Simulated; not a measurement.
# Cd2HgSe3: the cost of one run

Method: DFT PBE, scalar-relativistic, plane waves, PAW.

## (1) The starting structure

The structure is monoclinic, space group C2 (No. 5). Conventional cell: a = 7.537 Å, b = 4.352 Å, c = 9.745 Å, α = 90.00°, β = 90.00°, γ = 90.00°. Cd (site symmetry 1) is surrounded by 2 Se at 2.47 Å. Hg (site symmetry 2) has 2 Se at 2.47 Å as nearest neighbours. Around Se (site symmetry 1) lie 1 Cd at 2.47 Å and 1 Hg at 2.47 Å. Around Se (site symmetry 2) lie 2 Cd at 2.47 Å.

As a file:

```
Cd Hg Se
1.0
     3.76856   -2.17578    0.00000
     3.76856    2.17578    0.00000
     0.00000    0.00000    9.74458
Cd Hg Se
2 1 3
Direct
  0.27813 0.00000 0.33333
  0.00000 0.72187 0.66667
  0.72187 0.27813 0.00000
  0.50595 0.00000 0.83333
  0.49405 0.50595 0.50000
  0.00000 0.49405 0.16667
```

The start is an ordering of an alloy on its end members' structure types: elements ordered on the sites of the HgSe type, Cd/Hg on Hg (C2, No. 5).

## (2) A first look at the guess

Input file input.yaml:

```yaml
crystal:
  lattice:
    - [3.76856423, -2.17578157, 0.0]
    - [3.76856423, 2.17578157, 0.0]
    - [0.0, 0.0, 9.74458015]
  atoms:
    - { symbol: Cd, position: [0.27812569, 0.0, 0.33333333] }
    - { symbol: Cd, position: [0.0, 0.72187431, 0.66666667] }
    - { symbol: Hg, position: [0.72187431, 0.27812569, 0.0] }
    - { symbol: Se, position: [0.50594512, 0.0, 0.83333333] }
    - { symbol: Se, position: [0.49405488, 0.50594512, 0.5] }
    - { symbol: Se, position: [0.0, 0.49405488, 0.16666667] }
basis:
  ecutwfc: 420
kpoints:
  mp_grid: { grid: [6, 6, 2] }
hamiltonian:
  xc: pbe
scf:
  occupations: { method: gaussian, width: 0.1 }
  lower_state_search: "off"
output:
  forces: true
  stress: true
  eigenvalues: true
```

Launch:

```sh
> dft run input.yaml --threads 1 --pin off --max-ram 2560MiB --backend cpu --events-out ev --progress --plain --runs-dir out
```

Q: Estimate wall time and peak memory on 1 thread of Arm Neoverse V2, shared host.

About 24 s, with a peak of 0.49 GiB.
